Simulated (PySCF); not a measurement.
**SiHI3 (triiodosilane) at 6 levels**

We compute a comparison of 6 runs (HF/STO-3G, HF/3-21G, PBE0/def2-SVP, wB97X/def2-SVPD, PBE0/def2-TZVP, CCSD(T)/STO-3G) of SiHI3 (triiodosilane). The job is set up through a Python script.

Program for the calculation: PySCF 2.14.0.

### 1 The molecule

SiHI3 has 5 atoms, charge 0, and is taken as a singlet. As SMILES, `I[SiH](I)I`. The shape is that of a PBE0-D4/def2-TZVP optimisation.

Bond lengths: I1–Si2 2.426 Å, Si2–I3 2.426 Å, Si2–I4 2.426 Å, Si2–H5 1.476 Å. Angles: I1–Si2–I3 110.6°, I1–Si2–I4 110.6°, I3–Si2–I4 110.6°, I1–Si2–H5 108.3°, I3–Si2–H5 108.3°, I4–Si2–H5 108.3°.

### 2 Energy and forces at HF/STO-3G (run 1)

The input, run.py:

```python
from pyscf import gto

mol = gto.Mole()
mol.atom = '''
I   -1.426940  -0.066360   1.904060
Si   0.055860   0.151940  -0.003930
I    1.948980  -1.350390   0.209480
I   -1.142650  -0.272080  -2.070450
H    0.564740   1.536890  -0.039160
'''
mol.spin = 0
mol.verbose = 3
mol.basis = 'sto-3g'
mol.max_memory = 1860
mol.build()

myscf = mol.RHF()
myscf.conv_tol = 1e-10
myscf.kernel()
if not myscf.converged:
    myscf = myscf.newton().run(myscf.mo_coeff, myscf.mo_occ)

e_tot = myscf.e_tot
print(f'total energy: {e_tot:.8f} hartree')
grad = myscf.nuc_grad_method().kernel()
myscf.analyze()
```

The run is started by

```console
$ OMP_NUM_THREADS=1 python run.py
```

What it wrote:

```text
converged SCF energy = -20838.3991134381
[... 12 lines left out ...]
MO #3   energy= -1164.43598465473  occ= 2
[... 7 lines left out ...]
MO #11  energy= -168.458197819839  occ= 2
[... 7 lines left out ...]
MO #19  energy= -35.6238630359623  occ= 2
[... 7 lines left out ...]
MO #27  energy= -32.5575479102347  occ= 2
[... 7 lines left out ...]
MO #35  energy= -23.3766279261836  occ= 2
[... 7 lines left out ...]
MO #43  energy= -23.373403697653   occ= 2
[... 7 lines left out ...]
MO #51  energy= -5.16451219851435  occ= 2
[... 7 lines left out ...]
MO #59  energy= -4.111861183503    occ= 2
[... 7 lines left out ...]
MO #67  energy= -1.97950336948295  occ= 2
[... 7 lines left out ...]
MO #75  energy= -0.841116789746365 occ= 2
[... 7 lines left out ...]
MO #83  energy= -0.311066047317644 occ= 2
[... 7 lines left out ...]
MO #91  energy= 0.467995054111522  occ= 0
[... 6 lines left out ...]
Dipole moment(X, Y, Z, Debye):  0.59888,  1.62871, -0.04207
```

Wall time 13 s (1 thread of Arm Neoverse V2, shared host); peak memory 0.18 GiB.

### 3 Energy and forces at HF/3-21G (run 2)

The input, run.py:

```python
import pyscf.grad
from pyscf import gto

mol = gto.M(
    atom='''
I   -1.426940  -0.066360   1.904060
Si   0.055860   0.151940  -0.003930
I    1.948980  -1.350390   0.209480
I   -1.142650  -0.272080  -2.070450
H    0.564740   1.536890  -0.039160
''',
    max_memory=1860,
    basis='3-21g',
    verbose=3,
    spin=0,
)

mf = mol.RHF()
mf.conv_tol = 1e-10
mf.kernel()
if not mf.converged:
    mf = mf.newton().run(mf.mo_coeff, mf.mo_occ)

e_final = mf.e_tot
print('E(%s) = %.9f' % ('HF', e_final))
grad = mf.Gradients().kernel()
dip = mf.dip_moment()
pop, q = mf.mulliken_pop()
```

The run is started by

```console
$ OMP_NUM_THREADS=1 python run.py
```

What it wrote:

```text
converged SCF energy = -20949.9587741994
[... 9 lines left out ...]
Dipole moment(X, Y, Z, Debye):  0.33616,  0.91359, -0.02372
[... 75 lines left out ...]
pop of  2 I 4dx2-y2       1.99946
pop of  3 I 1s            1.99988
pop of  3 I 2s            1.99994
pop of  3 I 3s            1.99657
pop of  3 I 4s            1.99933
pop of  3 I 5s            0.93914
pop of  3 I 6s            1.05573
pop of  3 I 2px           1.99934
pop of  3 I 2py           1.99937
pop of  3 I 2pz           1.99926
pop of  3 I 3px           1.99898
pop of  3 I 3py           1.99904
pop of  3 I 3pz           1.99882
pop of  3 I 4px           1.98838
pop of  3 I 4py           1.98966
pop of  3 I 4pz           1.98545
pop of  3 I 5px           0.91144
pop of  3 I 5py           0.96090
pop of  3 I 5pz           0.79730
pop of  3 I 6px           0.84675
pop of  3 I 6py           0.95768
pop of  3 I 6pz           0.59167
pop of  3 I 3dxy          1.99997
pop of  3 I 3dyz          1.99992
pop of  3 I 3dz^2         1.99986
pop of  3 I 3dxz          1.99984
pop of  3 I 3dx2-y2       1.99997
pop of  3 I 4dxy          1.99984
pop of  3 I 4dyz          1.99953
pop of  3 I 4dz^2         1.99928
pop of  3 I 4dxz          1.99918
pop of  3 I 4dx2-y2       1.99983
pop of  4 H 1s            0.41984
pop of  4 H 2s            0.64909
 ** Mulliken atomic charges  **
charge of    0I =     -0.01186
charge of    1Si =      0.10448
charge of    2I =     -0.01183
charge of    3I =     -0.01185
charge of    4H =     -0.06893
```

It took 13 s on 1 thread of Arm Neoverse V2, shared host; peak memory 0.25 GiB.

Runs 3 to 5 aren't shown in full; the table further down has their settings and results.

### 4 The energy at CCSD(T)/STO-3G (run 6)

The input, input.xyz:

```xyz
5

I     -1.426940    -0.066360     1.904060
Si     0.055860     0.151940    -0.003930
I      1.948980    -1.350390     0.209480
I     -1.142650    -0.272080    -2.070450
H      0.564740     1.536890    -0.039160
```

The input, input.py:

```python
from pyscf import gto, scf, cc

mol = gto.M(
    atom='input.xyz',
    spin=0,
    verbose=4,
    basis='sto-3g',
    max_memory=1860,
)

calc0 = scf.RHF(mol)
calc0.conv_tol = 1e-10
calc0.kernel()
if not calc0.converged:
    calc0 = calc0.newton().run(calc0.mo_coeff, calc0.mo_occ)

mycc = cc.CCSD(calc0, frozen=59)
mycc.kernel()
e_t = mycc.ccsd_t()
energy = mycc.e_tot + e_t
print('E(%s) = %.9f' % ('CCSD(T)', energy))
dip = calc0.dip_moment()
pop, q = calc0.mulliken_pop()
```

The run is started by

```console
$ OMP_NUM_THREADS=1 python input.py
```

What it wrote:

```text
PySCF version 2.14.0

[INPUT] num. atoms = 5
[INPUT] num. electrons = 174
[INPUT] charge = 0
[INPUT] spin (= nelec alpha-beta = 2S) = 0
[INPUT] symmetry False subgroup None
[INPUT] Mole.unit = angstrom
[INPUT] Symbol           X                Y                Z      unit          X                Y                Z       unit  Magmom
[INPUT]  1 I     -1.426940000000  -0.066360000000   1.904060000000 AA   -2.696525796187  -0.125402225626   3.598151924739 Bohr   0.0
[INPUT]  2 Si     0.055860000000   0.151940000000  -0.003930000000 AA    0.105560101318   0.287124987366  -0.007426623670 Bohr   0.0
[INPUT]  3 I      1.948980000000  -1.350390000000   0.209480000000 AA    3.683038422255  -2.551867261351   0.395859828574 Bohr   0.0
[INPUT]  4 I     -1.142650000000  -0.272080000000  -2.070450000000 AA   -2.159295556234  -0.514156683972  -3.912583454606 Bohr   0.0
[INPUT]  5 H      0.564740000000   1.536890000000  -0.039160000000 AA    1.067203931587   2.904301183583  -0.074001675038 Bohr   0.0

[... 44 lines left out ...]
converged SCF energy = -20838.3991134381
[... 12 lines left out ...]
Init t2, MP2 energy = -20838.4488796753  E_corr(MP2) -0.0497662372605701
[... 10 lines left out ...]
CCSD converged
[... 3 lines left out ...]
Dipole moment(X, Y, Z, Debye):  0.59888,  1.62871, -0.04207
[... 58 lines left out ...]
pop of  2 I 3dx2-y2       1.99999
pop of  2 I 4dxy          1.99872
pop of  2 I 4dyz          1.99993
pop of  2 I 4dz^2         1.99956
pop of  2 I 4dxz          1.99989
pop of  2 I 4dx2-y2       1.99982
pop of  3 I 1s            2.00000
pop of  3 I 2s            1.99996
pop of  3 I 3s            1.99977
pop of  3 I 4s            2.00047
pop of  3 I 5s            1.94858
pop of  3 I 2px           2.00002
pop of  3 I 2py           2.00000
pop of  3 I 2pz           2.00004
pop of  3 I 3px           1.99967
pop of  3 I 3py           1.99993
pop of  3 I 3pz           1.99910
pop of  3 I 4px           1.99949
pop of  3 I 4py           1.99991
pop of  3 I 4pz           1.99856
pop of  3 I 5px           1.79750
pop of  3 I 5py           1.96010
pop of  3 I 5pz           1.43539
pop of  3 I 3dxy          2.00000
pop of  3 I 3dyz          1.99999
pop of  3 I 3dz^2         1.99997
pop of  3 I 3dxz          1.99996
pop of  3 I 3dx2-y2       2.00000
pop of  3 I 4dxy          1.99993
pop of  3 I 4dyz          1.99979
pop of  3 I 4dz^2         1.99930
pop of  3 I 4dxz          1.99900
pop of  3 I 4dx2-y2       1.99991
pop of  4 H 1s            1.09319
 ** Mulliken atomic charges  **
charge of    0I =     -0.13637
charge of    1Si =      0.50224
charge of    2I =     -0.13633
charge of    3I =     -0.13635
charge of    4H =     -0.09319
```

Run time: 3.6 s. Hardware: 1 thread of Arm Neoverse V2, shared host; peak memory 0.19 GiB.

### 5 The series

```
run                             level  core potential  integration grid    energy (Eh)  dipole moment (D) of the reference  HOMO energy (eV)  LUMO energy (eV)  wall time
  1                         HF/STO-3G               –                 –  -20838.399113                                1.74             -7.98              4.98       13 s
  2                          HF/3-21G               –                 –  -20949.958774                                0.97            -10.20              0.75       13 s
  3    PBE0/def2-SVP (core potential)        def2-svp                 5   -1183.137274                                0.47             -7.62             -2.01       55 s
  4  wB97X/def2-SVPD (core potential)        def2-svp                 5   -1183.356498                                0.39             -9.78             -0.24    2.6 min
  5   PBE0/def2-TZVP (core potential)        def2-svp                 5   -1183.272087                                0.34             -7.65             -2.04      3 min
  6                    CCSD(T)/STO-3G               –                 –  -20838.464493                                1.74             -7.98              4.98      3.6 s
```

### 6 Results

| quantity | value |
| --- | --- |
| run 6: total energy | -20838.46449 Eh |
| run 6: dipole moment (Hartree–Fock density) | 1.74 D |
| run 6: HOMO energy (Hartree–Fock orbitals) | -7.98 eV |
| run 6: LUMO energy (Hartree–Fock orbitals) | 4.98 eV |
| run 6: HOMO–LUMO gap (Hartree–Fock orbitals) | 12.96 eV |
| run 6: correlation energy (59 core orbitals frozen) | -65.4 mEh |
| run 6: (T) correction | -1.10 mEh |
| run 6: T1 diagnostic | 0.004 |

What this shows: Over runs 1, 2, 3, 4, 5 the dipole moment (its size) runs from 0.34 D (PBE0/def2-TZVP) to 1.74 D (HF/STO-3G). The two ends differ in method and basis and core potential. Over runs 1, 2, 3, 4, 5 the HOMO–LUMO gap runs from 5.61 eV (PBE0/def2-TZVP) to 12.96 eV (HF/STO-3G). Totals of different functionals can't be ranked against each other. Some runs of one species differ in core potentials or relativity; totals across that change don't compare. In runs 1, 6 the basis is minimal, so the values are rough. In runs 1, 2, 6 relativity is left out where basis or elements ask for it. All runs together took 7 min, the longest 3 min.
